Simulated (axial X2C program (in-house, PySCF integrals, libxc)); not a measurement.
# All-electron X2C curves of TaCl, part 2 of 2

Computed with an in-house X2C program for linear molecules on PySCF integrals; all-electron X2C, Ta dyall-cv3z, Cl dyall-av3z. Earlier steps stand in the parts before.

### Step 9. PBE0, 2c

State followed: Ω = 1 (excess of +ω over −ω: ω = -3/2, ω = 5/2). The scan is laid around 2.284 Å, a first estimate of the minimum, and this SCF restarts from the orbitals of the search.

Output at 2.284 Å:

```text
two-component X2C + atomic mean field  PBE0
basis functions 247  fitting functions 1213  grid points 5079
iter        total energy     max residual
   1     -16064.959061460     1.17e-05
   2     -16064.959061501     1.04e-05
   3     -16064.959061512     8.24e-06
   4     -16064.959061528     6.30e-06
   5     -16064.959061548     1.96e-06
   6     -16064.959061549     8.79e-07
converged
one-electron -22612.51704415  Coulomb 6622.32559982  exact exchange -85.80760239  xc functional -263.06305430  nuclear repulsion 287.52579630  atomic mean-field constant -13.42275683
```

Along the bond, energies from the lowest point:

```csv
R (Å),E (eV),μ (D),HOMO (eV),LUMO (eV),iterations
1.987,1.0104,-1.40,-4.39,-2.12,17
2.078,0.4089,-1.80,-4.60,-2.15,17
2.147,0.1563,-2.14,-4.75,-2.26,16
2.216,0.0302,-2.49,-4.84,-2.38,15
2.284,0.0000,-2.85,-4.95,-2.51,6
2.364,0.0534,-3.27,-5.07,-2.66,15
2.444,0.1752,-3.70,-5.19,-2.81,15
2.547,0.3976,-4.26,-5.36,-3.00,15
2.672,0.7267,-4.94,-5.55,-3.22,15
2.855,1.2475,-5.92,-5.83,-3.52,16
```

Dipoles are positive if Cl is the positive end.

Outer spinors at the reference distance:

```tsv
ω	occupied	ε (eV)	atomic character	λ mixture
1/2	yes	-27.31	100% Ta f	50% σ, 50% π
-1/2	yes	-27.29	100% Ta f	62% σ, 38% π
3/2	yes	-27.27	100% Ta f	63% π, 37% δ
5/2	yes	-27.20	100% Ta f	78% δ, 22% φ
-3/2	yes	-27.20	100% Ta f	75% π, 25% δ
7/2	yes	-27.15	100% Ta f	100% φ
-5/2	yes	-27.05	100% Ta f	87% δ, 13% φ
-7/2	yes	-26.83	100% Ta f	100% φ
-1/2	yes	-22.36	75% Cl s, 8% Ta d, 7% Ta p	100% σ
1/2	yes	-22.36	75% Cl s, 8% Ta d, 7% Ta p	100% σ
1/2	yes	-10.51	77% Cl p, 10% Ta d, 6% Ta s	100% σ
-1/2	yes	-10.35	79% Cl p, 10% Ta d, 5% Ta s	100% σ
-1/2	yes	-9.55	76% Cl p, 15% Ta d, 4% Ta f	100% π
1/2	yes	-9.32	81% Cl p, 8% Ta d, 5% Ta f	100% π
3/2	yes	-9.29	78% Cl p, 12% Ta d, 4% Ta f	100% π
-3/2	yes	-9.23	81% Cl p, 8% Ta d, 5% Ta f	100% π
1/2	yes	-6.30	59% Ta s, 21% Ta d, 8% Cl p	100% σ
-3/2	yes	-5.52	99% Ta d	99% δ, 1% π
-1/2	yes	-5.09	76% Ta d, 10% Ta p, 8% Cl p	98% π, 2% σ
5/2	yes	-4.95	99% Ta d	100% δ
3/2	no	-2.51	76% Ta d, 13% Ta p, 5% Cl p	99% π, 1% δ
-1/2	no	-2.30	68% Ta s, 12% Ta p, 7% Cl s	99% σ, 1% π
1/2	no	-2.16	46% Ta d, 39% Ta p, 6% Cl p	98% σ, 2% π
-1/2	no	-1.00	68% Ta p, 14% Ta d, 7% Cl d	88% π, 12% σ
```

PBE0 fields in the half plane through the axis: z from -2.4 to 4.5 Å across, distance from the axis 0.15 to 2.25 Å upwards; Ta lies at z = 0 and Cl at z = 2.284 Å; the ELF is damped to zero where the density is low.

log10 density (e/bohr³). Ten even steps from ' ' (-4.75 ) to '@' (1.79 ):
```
....::::::::--------::::::::::::::::::....      
..::::::--------------------------::::::::....  
..::::------========--------------------::::..  
::::::----============================----::....
::::----====++++++++++======++++++++====----::..
::::----==++++******++++++++++****++++====--::..
::::----==++**######**++++++********++++==--::::
::::----==++##%%@@%%##++++****%%%%****++==--::::
```

ELF. Ten even steps from '0' (0.00 ) to '9' (0.89 ):
```
001345554321000000000000
013566665431001222100000
024567766432113455421000
023566665421246777642100
012344455421368999874200
001112466631489999986310
000003643552598117997310
000004662652592991997410
```

Re = 2.276 Å, ωe = 382 cm⁻¹, ωexe = 1.1 cm⁻¹, Be = 0.1111 cm⁻¹, De = 4.39 eV, μ = -2.80 D.

### Step 10. HF, 2c

Output at 2.284 Å:

```text
two-component X2C + atomic mean field  HF
basis functions 247  fitting functions 1213  grid points 5079
iter        total energy     max residual
   1     -16059.318814414     6.01e-01
   2     -16059.367170047     2.53e-02
   3     -16059.367858788     3.00e-02
   4     -16059.371322805     1.40e-03
   5     -16059.371545853     8.97e-04
   6     -16059.371658815     5.45e-04
   7     -16059.371722069     4.71e-04
   8     -16059.371774849     3.91e-04
   9     -16059.371808233     3.14e-04
  10     -16059.371828467     2.66e-04
  11     -16059.371865299     1.67e-04
  12     -16059.371894539     7.17e-05
  13     -16059.371896237     4.26e-05
  14     -16059.371896606     1.96e-05
  15     -16059.371896665     1.13e-05
  16     -16059.371896690     4.46e-06
  17     -16059.371896697     2.91e-06
  18     -16059.371896698     1.88e-06
converged
one-electron -22614.15521975  Coulomb 6624.16680820  exact exchange -343.48652462  xc functional 0.00000000  nuclear repulsion 287.52579630  atomic mean-field constant -13.42275683
```

No constants are quoted: the dipole of the solution doesn't run smoothly along the scan, a sign that its character may change, so the fit is set aside.

### Step 11. B97-3, 2c

The SCF at the reference distance of 2.284 Å:

```text
two-component X2C + atomic mean field  B97-3
basis functions 247  fitting functions 1213  grid points 5079
iter        total energy     max residual
   1     -16064.798240614     1.02e-01
   2     -16064.800123451     4.37e-03
   3     -16064.802000653     7.45e-03
   4     -16064.803282579     4.81e-03
   5     -16064.803282074     4.81e-03
   6     -16064.803741385     4.34e-03
   7     -16064.804064521     4.52e-03
   8     -16064.803675360     4.62e-03
   9     -16064.803659016     5.10e-03
  10     -16064.803655422     5.09e-03
  11     -16064.803654244     5.08e-03
  12     -16064.803932945     5.29e-03
  13     -16064.802384776     9.14e-03
  14     -16064.803263340     7.24e-03
  15     -16064.804288173     4.62e-03
  16     -16064.804082772     5.92e-03
  17     -16064.653250475     4.89e-02
  18     -16064.697935912     3.96e-02
  19     -16064.806088675     4.35e-03
  20     -16064.806998368     2.98e-03
  21     -16064.807358171     1.64e-03
  22     -16064.807530494     1.00e-03
  23     -16064.807660210     9.77e-04
  24     -16064.807677322     1.20e-03
  25     -16064.807708924     7.32e-04
  26     -16064.807718768     6.33e-04
  27     -16064.807724367     2.08e-04
  28     -16064.807725147     1.02e-04
  29     -16064.807725384     4.93e-05
  30     -16064.807725417     4.33e-05
  31     -16064.807725433     9.72e-06
  32     -16064.807725436     3.65e-06
converged
one-electron -22611.91438898  Coulomb 6621.69643999  exact exchange -92.41725469  xc functional -256.27556124  nuclear repulsion 287.52579630  atomic mean-field constant -13.42275683
```

No constants are quoted: the dipole of the solution doesn't run smoothly along the scan, a sign that its character may change, so the fit is set aside.

### Step 12. Correlated methods, 2c

Correlated methods: 20 electrons correlated (frozen shells, counted by type: Ta 4 s, 3 p, 2 d, 1 f; Cl 2 s, 1 p), 314 virtual spinors in MP2, 110 natural virtuals in coupled cluster.

Output of the correlated part at 2.284 Å:

```text
correlated 20  virtual 314  natural virtual 110  E(MP2) -0.508020247  MP2 remainder -0.034674489
iter   CCSD correlation   residual
   1     -0.482184114   1.12e-01
   2     -0.490302591   4.59e-02
   3     -0.492751238   2.36e-02
   4     -0.492762890   1.19e-02
   5     -0.492822996   5.82e-03
   6     -0.492857601   2.47e-03
   7     -0.492853461   9.50e-04
   8     -0.492859097   3.81e-04
   9     -0.492850443   1.86e-04
  10     -0.492851368   9.44e-05
  11     -0.492850743   4.49e-05
  12     -0.492851157   2.24e-05
  13     -0.492851172   1.20e-05
(T) -0.018173523  T1 0.0191  D1 0.0421  max T2 0.074
```

MP2: No constants are quoted: the dipole of the HF reference doesn't run smoothly along the scan, a sign that its character may change, so the fit is set aside.

CCSD: No constants are quoted: the dipole of the HF reference doesn't run smoothly along the scan, a sign that its character may change, so the fit is set aside.

CCSD(T): No constants are quoted: the dipole of the HF reference doesn't run smoothly along the scan, a sign that its character may change, so the fit is set aside.

### Step 13. A higher determinant, 2c

State: Ω = 2 (excess of +ω over −ω: ω = 1/2, ω = 3/2).

Output at the reference distance:

```text
two-component X2C + atomic mean field  PBE0
basis functions 247  fitting functions 1213  grid points 5079
iter        total energy     max residual
   1     -16064.955706676     2.91e-06
   2     -16064.955706677     3.17e-06
converged
one-electron -22607.98950900  Coulomb 6617.65020848  exact exchange -85.76635957  xc functional -262.95308606  nuclear repulsion 287.52579630  atomic mean-field constant -13.42275683
```

| R (Å) | E above the lowest PBE0 point (eV) |
| --- | --- |
| 1.987 | 0.942 |
| 2.078 | 0.394 |
| 2.147 | 0.179 |
| 2.216 | 0.089 |
| 2.284 | 0.091 |
| 2.364 | 0.179 |
| 2.444 | 0.330 |
| 2.547 | 0.584 |
| 2.672 | 0.942 |

Re = 2.247 Å, ωe = 398 cm⁻¹, ωexe = 1.18 cm⁻¹, Be = 0.1139 cm⁻¹, μ = -1.73 D. Te = 0.08 eV. As a difference of two determinants it need not be a gap between pure terms.

### Step 14. The 2c curves together

Energy (eV) of the followed determinant, 2c, from each level's lowest point:

```csv
R (Å),PBE0,HF (dipole not smooth),MP2 (HF's dipole not smooth),CCSD (HF's dipole not smooth),CCSD(T) (HF's dipole not smooth),B97-3 (dipole not smooth)
1.987,1.010,1.464,0.942,n/a,n/a,0.831
2.078,0.409,0.727,0.419,0.511,0.492,0.303
2.147,0.156,0.365,0.162,0.220,0.208,0.147
2.216,0.030,0.144,0.032,0.060,0.054,0.051
2.284,0.000,0.030,0.000,0.000,0.000,0.000
2.364,0.053,0.000,0.053,0.025,0.031,0.135
2.444,0.175,0.051,0.176,0.124,0.134,0.169
2.547,0.398,0.199,0.401,0.324,0.339,0.527
2.672,0.727,0.459,0.737,n/a,n/a,0.706
2.855,1.248,0.909,1.271,n/a,n/a,1.213
```

Time for the job: 9.6 min (1 thread of Arm Neoverse V2, shared host); peak memory 1.9 GiB.

### Step 15. What came out

This closing draws on all 2 parts.

Lowest determinant that the search found at its distance, spin-free: M_S = 2, Λ = 1 (beyond closed shells: σα, π+α, δ+α, δ-α).

Lowest determinant that the search found at its distance, 2c: Ω = 1 (excess of +ω over −ω: ω = -3/2, ω = 5/2).

```
Hamiltonian    level  Re (Å)  ωe (cm⁻¹)  De (eV)  μ (D)
  spin-free     PBE0   2.277        382     4.52  -2.84
  spin-free       HF   2.352        353     3.52  -3.71
  spin-free      MP2   2.278        385     4.22    n/a
  spin-free     CCSD   2.302        374     3.88    n/a
  spin-free  CCSD(T)   2.297        376     3.87    n/a
  spin-free    B97-3   2.297        367     3.91  -2.88
         2c     PBE0   2.276        382     4.39  -2.80
```

Dipoles are positive if Cl is the positive end. No constants: 2c HF (the dipole of the solution doesn't run smoothly along the scan, a sign that its character may change, so the fit is set aside); 2c MP2 (the dipole of the HF reference doesn't run smoothly along the scan, a sign that its character may change, so the fit is set aside); 2c CCSD (the dipole of the HF reference doesn't run smoothly along the scan, a sign that its character may change, so the fit is set aside); 2c CCSD(T) (the dipole of the HF reference doesn't run smoothly along the scan, a sign that its character may change, so the fit is set aside); 2c B97-3 (the dipole of the solution doesn't run smoothly along the scan, a sign that its character may change, so the fit is set aside).

Time per point (s) on 1 thread of Arm Neoverse V2, shared host (2c runs); the times are rough: PBE0 1.7.

At PBE0, going from spin-free to two-component changes Re by -1 mÅ, ωe by -0.1 %, which is small (part of it comes from the scalar share of the two-electron terms). It costs about 1.9 times the time. De moves by -0.13 eV; both De rest on single-determinant atoms, which can miss part of an open shell's spin–orbit lowering.

De refers to Ta + Cl, each in the lowest determinant found, which need not be this curve's own limit. The state is a single determinant with fixed occupations, the lowest that a limited PBE0 search found. De is counted from the lowest determinant-based energies of the atoms at the same level, without counterpoise correction. Density functionals use the spin component along the axis (collinear). Coupled cluster ran in a truncated set of natural virtual spinors; the MP2 energy of the rest was added. With several unpaired electrons one determinant need not be a pure state. At some level an empty orbital lies below a filled one.

Timing: 13 timed runs behind this (inputs of 2 atoms) took 6.8 s to 2.8 min of wall time each (median 17 s), on one thread of Arm Neoverse V2. The machines were shared with other jobs, which can slow a run.
